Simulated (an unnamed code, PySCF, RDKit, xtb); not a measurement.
# Which structure has the formula GaAlSiH3ClO?

Task: start from the formula GaAlSiH3ClO, draw up candidate structures, narrow them down in stages, and characterise the one that lies lowest at 298.15 K.

The funnel: GFN2-xTB relaxations, single points with a density functional, relaxations at B3LYP/6-31G*, harmonic vibrations, and a last energy at a higher level. All values are calculated.

7 further runs of the same task are left out: 7 set aside as unsound or not needed.

### 1 Candidates

All bonding patterns within simple valence rules are listed by program: one Lewis structure each, at most two rings and one unusual centre or charged pair. O–O, O–halogen and N–halogen bonds and N–N–N chains are not drawn. That gives 38 candidates.

c004 [Cl][Ga]1[AlH][O][SiH2]1; c034 [Cl][Al]1[O][SiH2][GaH]1; c035 [Cl][AlH][Si@@H]1[O][GaH]1; c111 [Cl][Ga]1[O][SiH2][AlH]1; c118 O=[Si](Cl)[AlH][GaH2]; c146 [SiH3][Ga]1[O][Al]1[Cl]; c188 [OH][Ga]1[AlH][Si@@H]1Cl; c238 O[Si@@H]1[AlH][Ga]1[Cl]; c362 [Cl][Al]1[SiH2][O][GaH]1; c368 Cl[Si@@H]1[O][GaH][AlH]1; c387 Cl[Si@]1([GaH2])[O][AlH]1; c397 [OH][Al]1[SiH2][Ga]1[Cl]; c402 [OH][Ga]1[SiH2][Al]1[Cl]; c403 [AlH2][Ga]1[O][Si@@H]1Cl; c413 [Cl][AlH][Ga]1[O][SiH2]1; c418 [Cl][Al]1[O][GaH][SiH2]1; c466 [Cl][GaH][Si@@H]1[O][AlH]1; c475 [AlH2][Si@]1(Cl)[O][GaH]1; c500 Cl[SiH2][Al]1[O][GaH]1; c532 Cl[Si@@H]1[O][AlH][GaH]1; c627 O[Si@@H]1[GaH][Al]1[Cl]; c676 [Cl][GaH][Al]1[O][SiH2]1; c706 [Cl][Al]1[O][Si@@H]1[GaH2]; c708 O=[Si]([GaH2])[AlH][Cl]; c722 Cl[Si@@H]1[AlH][O][GaH]1; c729 O=[SiH][Al]([Cl])[GaH2]; c745 Cl[SiH2][Ga]1[O][AlH]1; c748 O=[Si]([AlH2])[GaH][Cl]; c784 [Cl][Ga]1[O][AlH][SiH2]1; c798 [AlH2][Si@@H]1[O][Ga]1[Cl]; c819 O=[SiH][GaH][AlH][Cl]; c850 O=[SiH][AlH][GaH][Cl]; c856 O[Si@]1(Cl)[AlH][GaH]1; c911 [SiH3][Al]1[O][Ga]1[Cl]; c967 O=[SiH][Ga]([AlH2])[Cl]; c969 O=[Si](Cl)[GaH][AlH2]; c970 Cl[Si@@H]1[O][Al]1[GaH2]; c997 [OH][Al]1[GaH][Si@@H]1Cl.

Candidates are built by distance geometry, with a force field where one applies, in up to four conformers (letters a to d). 9 starts with atoms placed at random are added, to find patterns that the rules miss.

### 2 Cheap relaxation of all starts

All 92 starts are relaxed the same way. One of them, c111b (enumerated, embedded by distance geometry), in full:

start.xyz reads:

```xyz
8
c111b
Al     0.528946    -0.227474     0.344965
Cl    -2.917218    -3.227227    -0.365442
Ga    -1.297500    -1.841287     0.572133
O     -0.744339    -1.606016     2.236130
Si     0.971282    -1.250300     2.333275
H      1.700597    -2.565629     2.232383
H      1.199237    -0.493943     3.517630
H      0.969120     0.985038    -0.611860
```

Started as:

```console
xtb start.xyz --gfn 2 --opt
```

Output, cut to the lines that bear on the results:

```text
* xtb version 6.7.1
[...]
          :  # basis functions                  47          :
[...]
          :  # electrons                        26          :
[...]
          :  Hamiltonian                  GFN2-xTB          :
[...]
          :  net charge                          0          :
          :  unpaired electrons                  0          :
[...]
   *** convergence criteria satisfied after 17 iterations ***
[...]
   *** GEOMETRY OPTIMIZATION CONVERGED AFTER 26 ITERATIONS ***
[...]
   *** convergence criteria satisfied after 3 iterations ***
[...]
         ::                     SUMMARY                     ::
         :::::::::::::::::::::::::::::::::::::::::::::::::::::
         :: total energy             -14.285932068778 Eh    ::
         :: gradient norm              0.000709454501 Eh/a0 ::
         :: HOMO-LUMO gap              2.029079594679 eV    ::
         ::.................................................::
         :: SCC energy               -14.334461129278 Eh    ::
         :: -> isotropic ES            0.080691118156 Eh    ::
         :: -> anisotropic ES         -0.006079814009 Eh    ::
         :: -> anisotropic XC         -0.015268846987 Eh    ::
         :: -> dispersion             -0.006173494334 Eh    ::
         :: repulsion energy           0.048529060500 Eh    ::
         :: add. restraining           0.000000000000 Eh    ::
         :: total charge              -0.000000000000 e     ::
         :::::::::::::::::::::::::::::::::::::::::::::::::::::
[...]
        13        2.0000           -0.3513141              -9.5597 (HOMO)
        14                         -0.2767468              -7.5307 (LUMO)
[...]
          | TOTAL ENERGY              -14.285932068778 Eh   |
          | GRADIENT NORM               0.000709454501 Eh/α |
          | HOMO-LUMO GAP               2.029079594679 eV   |
           -------------------------------------------------
[...]
```

### 3 What the search left

90 of the 92 relaxations converged; 21 ended on a minimum already found. 69 distinct structures remain, the lowest 22 here:

```tsv
label	start	SMILES after	spin	energy (kcal/mol)	note
c967a	drawn	[O]1[AlH2][Cl][Ga][SiH]1 ‡	singlet	0.0	bonds changed
c798b	drawn	[O]1[SiH][AlH2][Cl][Ga]1 ‡	singlet	3.5	bonds changed
c475a	drawn	[Cl][AlH2][SiH][O][Ga] ‡	singlet	10.4	bonds changed
c722b	drawn	[Cl][AlH2]1[O][SiH][Ga]1 ‡	singlet	10.5	bonds changed
c035b	drawn	[Cl][AlH2][SiH][O][Ga] ‡	singlet	12.4	bonds changed
c413a	drawn	[Cl][AlH]1[SiH2][O]1[Ga] ‡	singlet	12.7	bonds changed
c911a	drawn	[SiH3][Al]([Cl])[O][Ga] ‡	singlet	15.0	bonds changed
c969c	drawn	[AlH3][Cl][Si][O][Ga] ‡	singlet	16.7	bonds changed
c403a	drawn	[AlH2]1[O]2[Ga][Cl][SiH]12 ‡	singlet	19.0	bonds changed
c969a	drawn	[SiH][O][AlH2][Ga][Cl] ‡	singlet	24.9	bonds changed
c798a	drawn	[Cl][Ga][AlH2]1[O][SiH]1 ‡	singlet	25.8	bonds changed
c296	random	[O][Si][AlH3]1[Cl][Ga]1 ‡	singlet	28.9	
c748c	drawn	[O][Si][AlH3][Ga][Cl] ‡	singlet	36.9	bonds changed
c118c	drawn	[Cl][AlH]1[O][SiH][GaH]1 ‡	singlet	38.8	bonds changed
c722a	drawn	[Cl][AlH][O][SiH][GaH] ‡	singlet	45.7	bonds changed
c748b	drawn	[O][Si]1[AlH2][Cl][GaH]1 ‡	singlet	47.3	bonds changed
c708b	drawn	[O][Si]([GaH])[AlH2][Cl] ‡	singlet	49.9	bonds changed
c784b	drawn	[Cl][Ga]1[O][AlH][SiH2]1	singlet	52.7	
c856b	drawn and random	[OH][AlH2][Si]1[Cl][Ga]1 ‡	singlet	53.8	bonds changed
c238a	drawn	[OH][AlH]1[SiH][Ga][Cl]1 ‡	singlet	54.7	bonds changed
c004a	drawn	[Cl][Ga]1[AlH][O][SiH2]1	singlet	55.1	
c997a	drawn	[OH][AlH]1[SiH][Ga][Cl]1 ‡	singlet	55.3	bonds changed
```

‡ marks the bonded skeleton alone, with all bonds drawn single: no Lewis structure was assigned that passes a check against the bond lengths.

### 4 Single points on the low minima

A choice of the minima (the low ones first, few conformers of a pattern, up to a cap) and the lowest that fell apart get a single point at r2SCAN-D4/def2-SVP on the tight-binding geometry, and one at HF/STO-3G for comparison. The lowest singlets are also tried as triplets at the same geometry (label ending in t). The first, c967a:

input.yaml reads:

```yaml
crystal:
  periodic: [false, false, false]
  atoms:
    - {symbol: Al, position_ang: [0.579308, 0.537935, -0.158913]}
    - {symbol: Cl, position_ang: [0.643033, 2.124696, -1.650906]}
    - {symbol: Ga, position_ang: [0.143039, 0.441839, -3.417680]}
    - {symbol: O, position_ang: [0.176677, -0.691501, -1.346766]}
    - {symbol: Si, position_ang: [-0.261806, -2.047000, -2.138398]}
    - {symbol: H, position_ang: [-0.387882, -3.009531, -0.990342]}
    - {symbol: H, position_ang: [-0.634342, 0.823586, 0.765187]}
    - {symbol: H, position_ang: [2.030869, 0.340158, 0.356033]}
basis:
  gaussian:
    orbitals: def2-SVP
scf:
  lower_state_search: off
output: {orbitals: {seedname: orbitals}}
hamiltonian:
  xc: r2scan
  dispersion: d4
```

Started as:

```console
dft run input.yaml --threads 2 --pin off --max-ram 4350MiB --events-out events.jsonl --progress --plain --runs-dir runs
```

Output, cut to the lines that bear on the results:

```text
Warning: RAYON_NUM_THREADS=2 ignored (pool sized by the plan → 2); use --threads N
Functional definition: r2SCAN
  name "r2SCAN"
[...]
1256 factors; their error is unknown
[...]
mean field -81453.72377705 eV, -2993.3691374895 hartree, gradient 7.2e-6 eV, S^2 0.000000; 0 other end points of the search recorded, 0 dependent functions left out
reference -81453.72378997 eV, -2993.3691379643 hartree; 43, 43 occupied and 72, 72 virtual orbitals, 1256 factors
Total energy: -81453.79007862 eV, -2993.3715740273 hartree
Checks for a lower state left out: stability, starts, cluster_reference, orbital_swaps, neighbouring_geometries, increment
```

Wall time 5.1 s (2 threads of AMD EPYC 7R43 (Zen 3), shared host); peak memory 0.17 GiB.

Relative energies in kcal/mol, each column from its lowest structure that stays in one piece:

```tsv
label	SMILES	spin	GFN2-xTB	HF/STO-3G	r2SCAN-D4/def2-SVP
c911a	[SiH3][Al]([Cl])[O][Ga] ‡	singlet	15.0	0.0	0.0
c413a	[Cl][AlH]1[SiH2][O]1[Ga] ‡	singlet	12.7	26.8	20.4
c967a	[O]1[AlH2][Cl][Ga][SiH]1 ‡	singlet	0.0	48.6	34.7
c403a	[AlH2]1[O]2[Ga][Cl][SiH]12 ‡	singlet	19.0	50.3	36.8
c798b	[O]1[SiH][AlH2][Cl][Ga]1 ‡	singlet	3.5	57.8	41.0
c722b	[Cl][AlH2]1[O][SiH][Ga]1 ‡	singlet	10.5	63.6	41.7
c475a	[Cl][AlH2][SiH][O][Ga] ‡	singlet	10.4	73.5	47.9
c035b	[Cl][AlH2][SiH][O][Ga] ‡	singlet	12.4	65.4	49.6
c969a	[SiH][O][AlH2][Ga][Cl] ‡	singlet	24.9	73.8	55.3
c969c	[AlH3][Cl][Si][O][Ga] ‡	singlet	16.7	93.4	59.7
c967at	[O]1[AlH2][Cl][Ga][SiH]1 ‡	triplet	–	–	68.7
c547	[Al][O][SiH][Ga][Cl].[H][H] ‡	singlet	76.5	131.7	80.2
c911at	[SiH3][Al]([Cl])[O][Ga] ‡	triplet	–	–	82.6
c413at	[Cl][AlH]1[SiH2][O]1[Ga] ‡	triplet	–	–	94.3
```

‡ marks the bonded skeleton alone, with all bonds drawn single: no Lewis structure was assigned that passes a check against the bond lengths.

### 5 Patterns that tight binding lost

Some ordinary bonding patterns rearranged or fell apart under GFN2-xTB. Their starts are relaxed at r2SCAN-D4/def2-SVP instead (label ending in r). The first, c035ar:

input.yaml reads:

```yaml
crystal:
  periodic: [false, false, false]
  atoms:
    - {symbol: Al, position_ang: [-1.153098, -2.257807, 0.745654]}
    - {symbol: Cl, position_ang: [-2.566238, -3.833432, 1.398251]}
    - {symbol: Ga, position_ang: [-2.381832, 1.662143, -0.141759]}
    - {symbol: O, position_ang: [-1.057549, 0.900766, -0.833666]}
    - {symbol: Si, position_ang: [-1.921470, -0.591200, -0.811021]}
    - {symbol: H, position_ang: [0.253406, -1.957488, 1.466052]}
    - {symbol: H, position_ang: [-2.334405, -1.070868, -2.170217]}
    - {symbol: H, position_ang: [-3.728806, 2.073374, 0.565614]}
basis:
  gaussian: {orbitals: def2-SVP}
hamiltonian: {xc: {name: r2SCAN}, dispersion: d4}
scf: {lower_state_search: off}
relax: {f_tol: 0.01}
output: {orbitals: {seedname: orbitals}}
```

Started as:

```console
dft run input.yaml --threads 2 --pin off --max-ram 4350MiB --events-out events.jsonl --progress --plain --runs-dir runs
```

Output, cut to the lines that bear on the results:

```text
Warning: RAYON_NUM_THREADS=2 ignored (pool sized by the plan → 2); use --threads N
[...]
[... 2 set-up lines as earlier in the session ...]
[...]
1256 factors; their error is unknown
[...]
mean field -81451.22996932 eV, -2993.2774917458 hartree, gradient 5.3e-6 eV, S^2 0.000000; 0 other end points of the search recorded, 0 dependent functions left out
[...]
reference -81451.22998271 eV, -2993.2774922379 hartree; 43, 43 occupied and 72, 72 virtual orbitals, 1256 factors
[...]
Atom 4 at    -1.967621    -0.665381    -0.849347 Å, force     0.003424     0.007752    -0.004031 eV/Å
Atom 5 at    -0.108685    -1.801922     1.946933 Å, force     0.000772     0.000050     0.000467 eV/Å
Atom 6 at    -2.582878    -1.186322    -2.113934 Å, force     0.000731    -0.000068     0.003041 eV/Å
Atom 7 at    -3.051579     2.764069     0.459523 Å, force     0.000216    -0.000479    -0.000867 eV/Å
Dipole moment:    -0.176905     0.195367     0.070422 e Å
Checks for a lower state left out: stability, starts, cluster_reference, orbital_swaps, neighbouring_geometries, increment
```

Wall time 89 s (2 threads of AMD EPYC 7R43 (Zen 3), shared host); peak memory 0.19 GiB.

Energies at r2SCAN-D4/def2-SVP after that relaxation, from the lowest structure of the screen (which was not relaxed at this level):

```tsv
label	SMILES	spin	energy (kcal/mol)
c035ar	[Cl][AlH][Si@@H]1[O][GaH]1	singlet	56.2
c111ar	[Cl][Ga]1[O][SiH2][AlH]1	singlet	39.1
c188ar	[OH][Ga]1[AlH][Si@@H]1Cl	singlet	72.9
c238ar	O[Si@@H]1[AlH][Ga]1[Cl]	singlet	61.1
```

(Part 1 of 3 ends here.)
